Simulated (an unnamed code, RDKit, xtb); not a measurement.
**Isomers of C4HFN2Se, a sample narrowed down**

Which of a sample of isomers of C4HFN2Se is the most stable in the gas at 298.15 K, and what are its properties? The sample is small against all isomers, and the most stable one of this formula need not be in it.

The funnel: GFN2-xTB relaxations, single points with a density functional, relaxations at PBE0-D3(BJ)/def2-SVP, harmonic vibrations (at GFN2-xTB), and a last energy at a higher level. All values are calculated.

### 1 Drawing up candidates

Isomers were taken from a list of plausible structures; this is a sample, not all of them. That gives 12 candidates.

Candidates are built by distance geometry, with a force field where one applies, in up to four conformers (letters a to d).

### 2 Cheap relaxation of all starts

All 12 starts are relaxed the same way. One of them, c766a (taken from a list of plausible isomers, embedded by distance geometry and UFF), in full:

The input, start.xyz:

```xyz
9
c766a
C      0.959128    -0.260994    -0.190663
C      0.015500    -0.057336     0.889582
C     -1.995210     0.593164     1.689685
C     -1.646264     0.325642     2.991398
F     -3.250339     1.122825     1.489976
N      1.681902    -0.419195    -1.121314
N     -1.192133     0.452823     0.703269
Se     0.180272    -0.387988     2.785257
H     -2.278318     0.451064     3.815876
```

Run with:

```
$ xtb start.xyz --gfn 2 --opt
```

What it wrote, cut to the lines that bear on the results:

```text
* xtb version 6.7.1
[...]
          :  # basis functions                  39          :
[...]
          :  # electrons                        40          :
[...]
          :  Hamiltonian                  GFN2-xTB          :
[...]
          :  net charge                          0          :
          :  unpaired electrons                  0          :
[...]
   *** convergence criteria satisfied after 14 iterations ***
[...]
   *** GEOMETRY OPTIMIZATION CONVERGED AFTER 12 ITERATIONS ***
[...]
   *** convergence criteria satisfied after 3 iterations ***
[...]
         ::                     SUMMARY                     ::
         :::::::::::::::::::::::::::::::::::::::::::::::::::::
         :: total energy             -22.756958261514 Eh    ::
         :: gradient norm              0.000698968836 Eh/a0 ::
         :: HOMO-LUMO gap              2.752349608919 eV    ::
         ::.................................................::
         :: SCC energy               -23.038507972135 Eh    ::
         :: -> isotropic ES            0.023949968041 Eh    ::
         :: -> anisotropic ES          0.003323823102 Eh    ::
         :: -> anisotropic XC          0.018826585881 Eh    ::
         :: -> dispersion             -0.008405760835 Eh    ::
         :: repulsion energy           0.281549710620 Eh    ::
         :: add. restraining           0.000000000000 Eh    ::
         :: total charge              -0.000000000000 e     ::
         :::::::::::::::::::::::::::::::::::::::::::::::::::::
[...]
        20        2.0000           -0.4298092             -11.6957 (HOMO)
        21                         -0.3286623              -8.9434 (LUMO)
[...]
     #   Z          covCN         q      C6AA      α(0)
     1   6          1.931     0.122    28.101     8.561
     2   6          3.021     0.089    25.998     8.364
     3   6          3.043     0.245    22.885     7.846
     4   6          2.906    -0.078    29.938     8.972
     5   9          0.787    -0.186    11.094     3.934
     6   7          0.911    -0.181    24.919     7.220
     7   7          1.934    -0.203    26.232     7.594
     8  34          2.285     0.106   232.210    26.552
     9   1          0.926     0.086     1.914     2.164
[...]
     #   Z sym  total        # sym  WBO       # sym  WBO       # sym  WBO
 ---------------------------------------------------------------------------
     1   6      3.957 --     6      2.781     2      1.123
     2   6      3.966 --     7      1.547     1      1.123     8      1.117
     3   6      3.896 --     4      1.507     7      1.276     5      0.985
     4   6      3.960 --     3      1.507     8      1.277     9      0.954
     5   9      1.141 --     3      0.985
     6   7      3.022 --     1      2.781
     7   7      3.155 --     2      1.547     3      1.276     8      0.181
     8  34      2.820 --     4      1.277     2      1.117     7      0.181
     9   1      0.991 --     4      0.954
 ---------------------------------------------------------------------------
[...]
molecular dipole:
                 x           y           z       tot (Debye)
 q only:        0.217      -0.241       1.169
   full:       -0.124      -0.183       1.715       4.395
molecular quadrupole (traceless):
[...]
          | TOTAL ENERGY              -22.756958261514 Eh   |
          | GRADIENT NORM               0.000698968836 Eh/α |
          | HOMO-LUMO GAP               2.752349608919 eV   |
           -------------------------------------------------
[...]
```

### 3 What the search left

12 of the 12 relaxations converged. 12 distinct structures remain:

```csv
label,start,SMILES after,spin,energy (kcal/mol)
c124a,drawn,N#Cc1cc(F)n[se]1,singlet,0.0
c094a,drawn,N#Cc1cnc(F)[se]1,singlet,1.0
c463a,drawn,N#Cc1c[se]c(F)n1,singlet,2.5
c456a,drawn,N#Cc1[se]cnc1F,singlet,2.5
c766a,drawn,N#Cc1nc(F)c[se]1,singlet,3.2
c877a,drawn,N#Cc1[se]ncc1F,singlet,3.8
c503a,drawn,N#Cc1ncc(F)[se]1,singlet,5.4
c762a,drawn,N#Cc1cc(F)[se]n1,singlet,5.5
c469a,drawn,N#Cc1nc[se]c1F,singlet,6.4
c545a,drawn,C#Cc1nc(F)n[se]1,singlet,8.8
c861a,drawn,C#Cc1n[se]nc1F,singlet,13.2
c247a,drawn,C#Cc1nnc(F)[se]1,singlet,27.5
```

### 4 Screening with a density functional

A choice of the minima (the low ones first, few conformers of a pattern, up to a cap) and the lowest that fell apart get a single point at r2SCAN-D4/def2-SVP on the tight-binding geometry, and one at HF/STO-3G for comparison. The lowest singlets are also tried as triplets at the same geometry (label ending in t). The first, c124a:

The input, input.yaml:

```yaml
crystal:
  periodic: [false, false, false]
  atoms:
    - {symbol: C, position_ang: [0.705182, 0.701025, 0.059033]}
    - {symbol: C, position_ang: [-0.152966, 0.187600, 1.035589]}
    - {symbol: C, position_ang: [-1.398510, 0.658723, 1.373804]}
    - {symbol: C, position_ang: [-1.960676, -0.120496, 2.407602]}
    - {symbol: F, position_ang: [-3.163276, 0.154821, 2.895415]}
    - {symbol: N, position_ang: [1.407927, 1.125414, -0.741814]}
    - {symbol: N, position_ang: [-1.297208, -1.125431, 2.898809]}
    - {symbol: Se, position_ang: [0.261216, -1.297927, 2.104975]}
    - {symbol: H, position_ang: [-1.891735, 1.501716, 0.924648]}
basis:
  gaussian:
    orbitals: def2-SVP
hamiltonian:
  xc: {name: r2SCAN}
  dispersion: d4
scf:
  lower_state_search: "off"
```

Run with:

```
$ dft run input.yaml --threads 4 --pin off --max-ram 7830MiB --events-out events.jsonl --progress --plain --runs-dir runs
```

What it wrote, cut to the lines that bear on the results:

```text
Warning: RAYON_NUM_THREADS=4 ignored (pool sized by the plan → 4); use --threads N
Functional definition: r2SCAN
  name "r2SCAN"
[...]
1528 factors; their error is unknown
[...]
mean field -75188.33145021 eV, -2763.1202163137 hartree, gradient 9.7e-6 eV, S^2 0.000000; 0 other end points of the search recorded, 0 dependent functions left out
reference -75188.33145705 eV, -2763.1202165651 hartree; 41, 41 occupied and 94, 94 virtual orbitals, 1528 factors
Total energy: -75188.40761510 eV, -2763.1230153219 hartree
Checks for a lower state left out: stability, starts, cluster_reference, orbital_swaps, neighbouring_geometries, increment
```

Run time: 1.9 s. Hardware: 4 threads of Arm Neoverse V1, shared host; peak memory 0.19 GiB.

Relative energies in kcal/mol, each column from its lowest structure that stays in one piece:

```csv
label,SMILES,spin,GFN2-xTB,HF/STO-3G,r2SCAN-D4/def2-SVP
c456a,N#Cc1[se]cnc1F,singlet,2.5,2.2,0.0
c094a,N#Cc1cnc(F)[se]1,singlet,1.0,0.0,0.6
c766a,N#Cc1nc(F)c[se]1,singlet,3.2,6.0,2.4
c463a,N#Cc1c[se]c(F)n1,singlet,2.5,0.5,2.7
c124a,N#Cc1cc(F)n[se]1,singlet,0.0,5.7,4.0
c503a,N#Cc1ncc(F)[se]1,singlet,5.4,7.3,9.9
c469a,N#Cc1nc[se]c1F,singlet,6.4,4.5,10.1
c877a,N#Cc1[se]ncc1F,singlet,3.8,8.3,10.6
c762a,N#Cc1cc(F)[se]n1,singlet,5.5,8.5,14.6
c545a,C#Cc1nc(F)n[se]1,singlet,8.8,48.0,32.3
c861a,C#Cc1n[se]nc1F,singlet,13.2,52.6,43.0
c247a,C#Cc1nnc(F)[se]1,singlet,27.5,60.0,52.6
c766at,N#Cc1nc(F)c[se]1,triplet,–,–,65.9
c456at,N#Cc1[se]cnc1F,triplet,–,–,67.2
c094at,N#Cc1cnc(F)[se]1,triplet,–,–,69.6
```

### 5 Refinement at PBE0-D3(BJ)/def2-SVP

6 candidates are relaxed at PBE0-D3(BJ)/def2-SVP (chosen among the lowest in one piece). The first, c456a:

The input, input.yaml:

```yaml
crystal:
  periodic: [false, false, false]
  atoms:
    - {symbol: C, position_ang: [0.226344, 0.472656, -0.389325]}
    - {symbol: C, position_ang: [-0.522809, 0.429585, 0.789565]}
    - {symbol: C, position_ang: [-1.956494, 0.646114, 2.826379]}
    - {symbol: C, position_ang: [-0.591587, -0.623915, 1.680783]}
    - {symbol: F, position_ang: [0.070778, -1.755920, 1.508965]}
    - {symbol: "N", position_ang: [0.843278, 0.509926, -1.355348]}
    - {symbol: N, position_ang: [-1.363482, -0.491015, 2.765305]}
    - {symbol: Se, position_ang: [-1.605911, 1.824002, 1.411529]}
    - {symbol: H, position_ang: [-2.611216, 0.898675, 3.641169]}
basis:
  gaussian: {orbitals: def2-SVP}
relax: {f_tol: 0.006}
hamiltonian: {xc: pbe0, dispersion: d3bj}
scf: {lower_state_search: "off"}
```

Run with:

```
$ dft run input.yaml --threads 4 --pin off --max-ram 7830MiB --events-out events.jsonl --progress --plain --runs-dir runs
```

What it wrote, cut to the lines that bear on the results:

```text
Warning: RAYON_NUM_THREADS=4 ignored (pool sized by the plan → 4); use --threads N
[...]
Functional definition: PBE0
  name "PBE0"
[...]
1511 factors; integrals over basis functions are off by at most 2.9e-4 eV
[...]
mean field -75175.25036066 eV, -2762.6394951395 hartree, gradient 5.3e-6 eV, S^2 0.000000; 0 other end points of the search recorded, 0 dependent functions left out
[...]
reference -75175.25038060 eV, -2762.6394958724 hartree; 41, 41 occupied and 94, 94 virtual orbitals, 1511 factors
relax step   1: F+E_penalty+E_count = -75175.50673440 eV  Δ(F+E_penalty+E_count) = +0.000e0 eV  max|allowed force component| = 1.574e0 eV/Å  Δτ_max = 0.0000 Å  (20 SCF iters, accepted)
[...]
relax step   7: F+E_penalty+E_count = -75175.54472432 eV  Δ(F+E_penalty+E_count) = -1.680e-5 eV  max|allowed force component| = 7.817e-3 eV/Å  Δτ_max = 0.0010 Å  (15 SCF iters, accepted)
[...]
Atom 0 at     0.232489     0.473851    -0.397289 Å, force     0.002692    -0.002637    -0.001437 eV/Å
Atom 1 at    -0.517709     0.416595     0.793943 Å, force    -0.002222     0.000476     0.002466 eV/Å
Atom 2 at    -1.956632     0.642099     2.829207 Å, force    -0.000494    -0.003050    -0.000815 eV/Å
Atom 3 at    -0.590173    -0.632915     1.685742 Å, force     0.001000    -0.002965    -0.000089 eV/Å
Atom 4 at     0.066967    -1.751140     1.511799 Å, force    -0.001032     0.001734     0.000075 eV/Å
Atom 5 at     0.846248     0.533038    -1.380983 Å, force    -0.001305     0.001692     0.000520 eV/Å
Atom 6 at    -1.363401    -0.508391     2.776637 Å, force     0.000946     0.003589    -0.001382 eV/Å
Atom 7 at    -1.600439     1.804285     1.418965 Å, force     0.001022     0.000821    -0.001032 eV/Å
Atom 8 at    -2.628448     0.932686     3.641002 Å, force    -0.000607     0.000338     0.001694 eV/Å
Dipole moment:    -0.612897     0.480750     0.580579 e Å
Checks for a lower state left out: stability, starts, cluster_reference, orbital_swaps, neighbouring_geometries, increment
```

It took 19 s on 4 threads of Arm Neoverse V1, shared host; peak memory 0.38 GiB.

Energy change by step (eV): 0.0000, -0.0344, -0.0377, -0.0378, -0.0380, -0.0380, -0.0380, -0.0380.

After the run. Bond lengths: C1–C2 1.409 Å, C2–C4 1.379 Å, C4–F5 1.309 Å, C1–N6 1.161 Å, C3–N7 1.295 Å, C4–N7 1.343 Å, C2–Se8 1.868 Å, C3–Se8 1.862 Å, C3–H9 1.093 Å. Some angles: C1–C2–C4 127.3°, C1–C2–Se8 124.2°, C4–C2–Se8 108.6°, C2–C1–N6 179.4°, C2–C4–F5 122.5°, C2–C4–N7 119.0°, F5–C4–N7 118.4°, C3–N7–C4 112.3°, N7–C3–Se8 115.8°, C2–Se8–C3 84.3°.

### 6 The relaxed candidates

```csv
label,spin,r2SCAN-D4/def2-SVP (kcal/mol),"PBE0-D3(BJ)/def2-SVP, relaxed (kcal/mol)",time
c456a,singlet,0.0,0.0,19 s
c094a,singlet,0.6,0.6,19 s
c463a,singlet,2.7,2.4,14 s
c766a,singlet,2.4,2.5,14 s
c124a,singlet,4.0,4.0,22 s
c503a,singlet,9.9,10.2,16 s
```

c456a: Bond lengths: C1–C2 1.409 Å, C2–C4 1.379 Å, C4–F5 1.309 Å, C1–N6 1.161 Å, C3–N7 1.295 Å, C4–N7 1.343 Å, C2–Se8 1.868 Å, C3–Se8 1.862 Å, C3–H9 1.093 Å. Some angles: C1–C2–C4 127.3°, C1–C2–Se8 124.2°, C4–C2–Se8 108.6°, C2–C1–N6 179.4°, C2–C4–F5 122.5°, C2–C4–N7 119.0°, F5–C4–N7 118.4°, C3–N7–C4 112.3°, N7–C3–Se8 115.8°, C2–Se8–C3 84.3°.

c094a: Bond lengths: C1–C2 1.412 Å, C2–C3 1.374 Å, C4–F5 1.305 Å, C1–N6 1.161 Å, C3–N7 1.360 Å, C4–N7 1.279 Å, C2–Se8 1.878 Å, C4–Se8 1.874 Å, C3–H9 1.092 Å. Some angles: C1–C2–C3 127.5°, C1–C2–Se8 122.6°, C3–C2–Se8 109.9°, C2–C1–N6 179.3°, C2–C3–N7 117.9°, F5–C4–N7 123.2°, F5–C4–Se8 119.6°, N7–C4–Se8 117.2°, C3–N7–C4 112.1°, C2–Se8–C4 82.9°.

c463a: Bond lengths: C1–C2 1.431 Å, C2–C3 1.371 Å, C4–F5 1.306 Å, C1–N6 1.159 Å, C2–N7 1.375 Å, C4–N7 1.273 Å, C3–Se8 1.851 Å, C4–Se8 1.883 Å, C3–H9 1.089 Å. Some angles: C1–C2–C3 122.4°, C1–C2–N7 119.4°, C3–C2–N7 118.1°, C2–C1–N6 178.5°, C2–C3–Se8 110.0°, F5–C4–N7 123.6°, F5–C4–Se8 119.6°, N7–C4–Se8 116.7°, C2–N7–C4 111.5°, C3–Se8–C4 83.6°.

c766a: Bond lengths: C1–C2 1.422 Å, C3–C4 1.371 Å, C3–F5 1.315 Å, C1–N6 1.160 Å, C2–N7 1.302 Å, C3–N7 1.343 Å, C2–Se8 1.878 Å, C4–Se8 1.841 Å, C4–H9 1.088 Å. Some angles: C1–C2–N7 124.4°, C1–C2–Se8 120.7°, N7–C2–Se8 114.9°, C2–C1–N6 177.7°, C3–C4–Se8 109.4°, C4–C3–F5 122.9°, C4–C3–N7 119.3°, F5–C3–N7 117.8°, C2–N7–C3 112.0°, C2–Se8–C4 84.5°.

[end of part 1 of 2]
